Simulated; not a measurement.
# A series on the CsCl structure: ScZn, YZn, LaZn: table of relaxed lattice constants and trends in Python

The task is a table of relaxed lattice constants and trends, for a series on the CsCl structure: ScZn, YZn, LaZn.

Computed with an electronic-structure code through its Python package. Level of theory: DFT PBEsol, plane waves, PAW.

## (1) Starting point

ScZn Pm-3m: The structure is cubic, space group Pm-3m (No. 221). The conventional cell has a = 3.300 Å, b = 3.300 Å, c = 3.300 Å, α = 90.00°, β = 90.00°, γ = 90.00°. Around Sc (site symmetry m-3m) lie 8 Zn at 2.86 Å. Zn (site symmetry m-3m) is surrounded by 8 Sc at 2.86 Å.

YZn Pm-3m: Symmetry: Pm-3m, No. 221, cubic system. The conventional cell has a = 3.520 Å, b = 3.520 Å, c = 3.520 Å, α = 90.00°, β = 90.00°, γ = 90.00°. Around Y (site symmetry m-3m) lie 8 Zn at 3.05 Å. Zn (site symmetry m-3m) has 8 Y at 3.05 Å as nearest neighbours.

LaZn Pm-3m: The structure is cubic, space group Pm-3m (No. 221). Conventional cell: a = 3.720 Å, b = 3.720 Å, c = 3.720 Å, α = 90.00°, β = 90.00°, γ = 90.00°. Around La (site symmetry m-3m) lie 8 Zn at 3.22 Å. Zn (site symmetry m-3m) is surrounded by 8 La at 3.22 Å.

The script holds or builds the structure itself.

## (2) The script

sczn_series.py

```python
'''Element substitution on the CsCl prototype.'''

import warnings

import dft as az
import matplotlib.pyplot as plt
import numpy as np


def cscl(A, B, a):
    return (
        az.Lattice.cubic(a)
        .space_group(221)
        .atom(A, (0, 0, 0))
        .atom(B, (0.5, 0.5, 0.5))
    )


def run_phase(name, crystal, relax=True):
    calc = (
        crystal.calculation()
        .functional('pbesol')
        .basis(520)
        .kpoints(spacing=0.33)
        .occupations('gaussian', width=0.1)
        .stress()
        .band_table()
    )
    if relax:
        calc = calc.relax(force_tolerance=0.03, max_steps=40, cell=True)
    return calc.run(threads=1)

def bulk_modulus(name, outcome, step=0.015):
    # B = -V dP/dV from the pressures of two uniformly scaled cells, atoms held at their fractions
    pressure = []
    for factor in (1 - step, 1.0, 1 + step):
        cell = az.Crystal(lattice=az.Lattice.of(outcome.lattice.cell_ang * factor ** (1 / 3)))
        for site in outcome.report['lattice']['sites']:
            cell = cell.atom(site['symbol'], site['position_frac'])
        pressure.append(np.trace(run_phase(name, cell, relax=False).report['stress_gpa']) / 3)
    slope, bend = (pressure[0] - pressure[2]) / (2 * step), abs(pressure[0] + pressure[2] - 2 * pressure[1])
    # a jump of mesh or basis between the cells shows as a kink: no modulus then
    return float(slope) if bend < 12 * step**2 * abs(slope) + 0.15 and abs(pressure[1]) < 1.5 else float('nan')

def relaxed_twice(name, crystal):
    # the second pass draws mesh and plane waves anew for the relaxed cell
    first = run_phase(name, crystal)
    again = az.Crystal(lattice=az.Lattice.of(first.lattice.cell_ang))
    for site in first.report['lattice']['sites']:
        again = again.atom(site['symbol'], site['position_frac'])
    return run_phase(name, again)


def volume_per_atom(outcome):
    return abs(np.linalg.det(outcome.lattice.cell_ang)) / len(outcome.lattice.sites)

# rough a for each member; the cell is relaxed
warnings.simplefilter('ignore', az.DeckWarning)

phases = {}
phases['ScZn'] = cscl('Sc', 'Zn', 3.3)
phases['YZn'] = cscl('Y', 'Zn', 3.52)
phases['LaZn'] = cscl('La', 'Zn', 3.72)

done = {}
for name, crystal in phases.items():
    try:
        done[name] = relaxed_twice(name, crystal)
    except az.NonConvergedError as error:
        print(name, 'did not converge:', str(error)[:120])

rows = [(name, float(np.linalg.norm(o.lattice.cell_ang[0])), volume_per_atom(o), bulk_modulus(name, o)) for name, o in done.items()]
print('  compound       a (A)  V (A^3/atom)     B (GPa)')
for row in rows:
    print(f'{str(row[0]):>10}  {row[1]:10.3f}  {row[2]:12.3f}  {row[3]:10.0f}')
plt.figure(figsize=(4.5, 3))
plt.bar([row[0] for row in rows], [row[2] for row in rows])
plt.ylabel('V (A^3/atom)')
plt.tight_layout()
plt.savefig('series.png', dpi=100)
```

## (3) Launch

Started as:

```bash
$ python sczn_series.py
```

Log:

```text
  compound       a (A)  V (A^3/atom)     B (GPa)
      ScZn       3.300        17.968          84
       YZn       3.523        21.855          67
      LaZn       3.689        25.105          53
```

Run time: 38 s. Hardware: 1 thread of Arm Neoverse V1, shared host; peak memory 0.49 GiB.

Lines on the test bed's own set-up are left out of the output.

## (4) The engine's runs

The 15 runs, in the order started:

```csv
run,kind of run,system,energy (eV/atom),final volume (Å³/atom),pressure (GPa),SCF cycles in all,CPU time (s)
1,relaxation,ScZn (2 atoms),-2696.5341,17.97,0.04,14,2.7
2,relaxation,ScZn (2 atoms),-2696.5341,17.97,0.04,14,2.6
3,relaxation,YZn (2 atoms),-3538.3581,21.86,0.00,19,5.3
4,relaxation,YZn (2 atoms),-3538.3581,21.86,0.00,12,2.9
5,relaxation,LaZn (2 atoms),-4721.3689,25.10,-0.01,22,6.9
6,relaxation,LaZn (2 atoms),-4721.3689,25.10,-0.01,12,3.3
7,single point,ScZn (2 atoms),-2696.5329,17.70,1.35,6,1
8,single point,ScZn (2 atoms),-2696.5341,17.97,0.04,6,0.95
9,single point,ScZn (2 atoms),-2696.5331,18.24,-1.17,6,0.96
10,single point,YZn (2 atoms),-3538.3571,21.53,1.05,6,1.1
11,single point,YZn (2 atoms),-3538.3581,21.86,0.00,6,1.1
12,single point,YZn (2 atoms),-3538.3571,22.18,-0.98,6,1.1
13,single point,LaZn (2 atoms),-4721.3680,24.73,0.81,7,1.4
14,single point,LaZn (2 atoms),-4721.3689,25.10,-0.01,7,1.4
15,single point,LaZn (2 atoms),-4721.3680,25.48,-0.77,7,1.4
```

Energies are free energies F = E - TS of the smeared occupations. Totals carry meaning only in balanced differences at one level of theory.

## (5) The relaxation of run 2, step by step

The steps of the relaxation:

| step | E - E(step 1) (eV/cell) | largest force component (eV/Å) | pressure (GPa) | volume (Å³) |
| --- | --- | --- | --- | --- |
| 1 | 0.0000 | 0.0000 | 0.04 | 35.94 |
| 2 | 0.0000 | 0.0000 | 0.04 | 35.94 |

Step 1 is the start. Step 2 repeats the geometry before it on a plane-wave basis chosen anew for that cell, so its energy need not be comparable with the rows above.

|  | before | after | change |
| --- | --- | --- | --- |
| a (Å) | 3.300 | 3.300 | 0.0 % |
| b (Å) | 3.300 | 3.300 | 0.0 % |
| c (Å) | 3.300 | 3.300 | 0.0 % |
| volume (Å³/atom) | 17.97 | 17.97 | 0.0 % |
| shortest distance (Å) | 2.858 | 2.858 | 0.0 % |
| space group (0.01 Å) | Pm-3m | Pm-3m | same |

The run keeps the 48 symmetry operations of the start, so it could not have lowered the symmetry.

## (6) Path of the relaxation of run 5

The steps of the relaxation:

```csv
step,energy from step 1 (eV/cell),largest force component (eV/Å),pressure (GPa),volume (Å³)
1,0.0000,0.0000,-1.26,51.48
2,-0.0050,0.0000,0.21,50.00
3,-0.0051,0.0000,-0.01,50.21
4,-0.0051,0.0000,-0.01,50.21
```

Step 1 is the start. Step 4 repeats the geometry before it on a plane-wave basis chosen anew for that cell, so its energy need not be comparable with the rows above.

|  | before | after | change |
| --- | --- | --- | --- |
| a (Å) | 3.720 | 3.689 | -0.8 % |
| b (Å) | 3.720 | 3.689 | -0.8 % |
| c (Å) | 3.720 | 3.689 | -0.8 % |
| volume (Å³/atom) | 25.74 | 25.10 | -2.5 % |
| shortest distance (Å) | 3.222 | 3.195 | -0.8 % |
| space group (0.01 Å) | Pm-3m | Pm-3m | same |

Forces and stress were held to the start's 48 operations: a distortion of lower symmetry was not tested.

## (7) Results

| quantity | value |
| --- | --- |
| runs compared | 15 |
| ScZn (run 1): relaxed volume, space group | 17.97 Å³/atom, Pm-3m |
| ScZn (run 2): relaxed volume, space group | 17.97 Å³/atom, Pm-3m |
| YZn (run 3): relaxed volume, space group | 21.86 Å³/atom, Pm-3m |
| YZn (run 4): relaxed volume, space group | 21.86 Å³/atom, Pm-3m |
| LaZn (run 5): relaxed volume, space group | 25.10 Å³/atom, Pm-3m |
| LaZn (run 6): relaxed volume, space group | 25.10 Å³/atom, Pm-3m |

What this shows: From smallest to largest: ScZn (17.97 Å³), YZn (21.86 Å³) and LaZn (25.10 Å³). The largest is 40 % above the smallest. Run 2: After 0 moves the largest shift is 0.000 Å. The start was already close to the minimum. In run 5, the volume shrank by 2.5 % over 2 moves, and the space group stayed Pm-3m. Caveats:
- Spin is left out of this run.
- The bulk modulus is taken at fixed shape and positions, an upper value where these are free.
- Pressure is positive in compression.
- The cells are built on a prototype by substitution; a member may or may not take this structure in nature. Whether this is the phase that is stable at ambient conditions was not tested.
